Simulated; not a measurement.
# TeO3: the cost of one run

Method: DFT PBE, scalar-relativistic, plane waves, PAW.

**1. The system as given**

Symmetry: Pm-3m, No. 221, cubic system. The conventional cell has a = 3.802 Å, b = 3.802 Å, c = 3.802 Å, α = 90.00°, β = 90.00°, γ = 90.00°. Around Te (site symmetry m-3m) lie 12 O at 2.69 Å. O (site symmetry 4/mmm) has 4 Te at 2.69 Å and 8 O at 2.69 Å as nearest neighbours.

As a file:

```cif
data_structure
_symmetry_space_group_name_H-M 'Pm-3m'
_symmetry_Int_Tables_number 221
_cell_length_a 3.8019
_cell_length_b 3.8019
_cell_length_c 3.8019
_cell_angle_alpha 90.000
_cell_angle_beta 90.000
_cell_angle_gamma 90.000
_cell_volume 54.95
loop_
_atom_site_label
_atom_site_type_symbol
_atom_site_symmetry_multiplicity
_atom_site_Wyckoff_symbol
_atom_site_fract_x
_atom_site_fract_y
_atom_site_fract_z
_atom_site_occupancy
Te1 Te 1 a 0.00000 0.00000 0.00000 1
O1 O 3 c 0.00000 0.50000 0.50000 1
```

This is candidate A: Cu3Au (L1_2) type (Pm-3m, No. 221).

(A quick probe on a coarse mesh, which set the mesh and smearing, is not shown.)

**3. A loose first relaxation (candidate A)**

File input.yaml:

```yaml
crystal:
  lattice:
    - [3.8018822127, 0.0, 0.0]
    - [0.0, 3.8018822127, 0.0]
    - [0.0, 0.0, 3.8018822127]
  atoms:
    - { symbol: Te, position: [0.0, 0.0, 0.0] }
    - { symbol: O, position: [0.0, 0.5, 0.5] }
    - { symbol: O, position: [0.5, 0.0, 0.5] }
    - { symbol: O, position: [0.5, 0.5, 0.0] }
basis:
  ecutwfc: 420
kpoints:
  mp_grid: { grid: [4, 4, 4] }
hamiltonian:
  xc: pbe
scf:
  occupations: { method: gaussian, width: 0.1 }
  lower_state_search: "off"
output:
  forces: true
  stress: true
  eigenvalues: true
relax:
  adjacent_minimum: "off"
  f_tol: 0.04
  max_steps: 70
  cell: { stress_tol: 0.4 }
```

Launch:

```sh
> dft run input.yaml --threads 1 --pin off --max-ram 2560MiB --backend cpu --events-out ev --progress --plain --runs-dir out
```

**Question.** How long does this run take on 1 thread of Arm Neoverse V2, shared host, and how much memory does it need?

About 8.1 s, with a peak of 0.29 GiB.
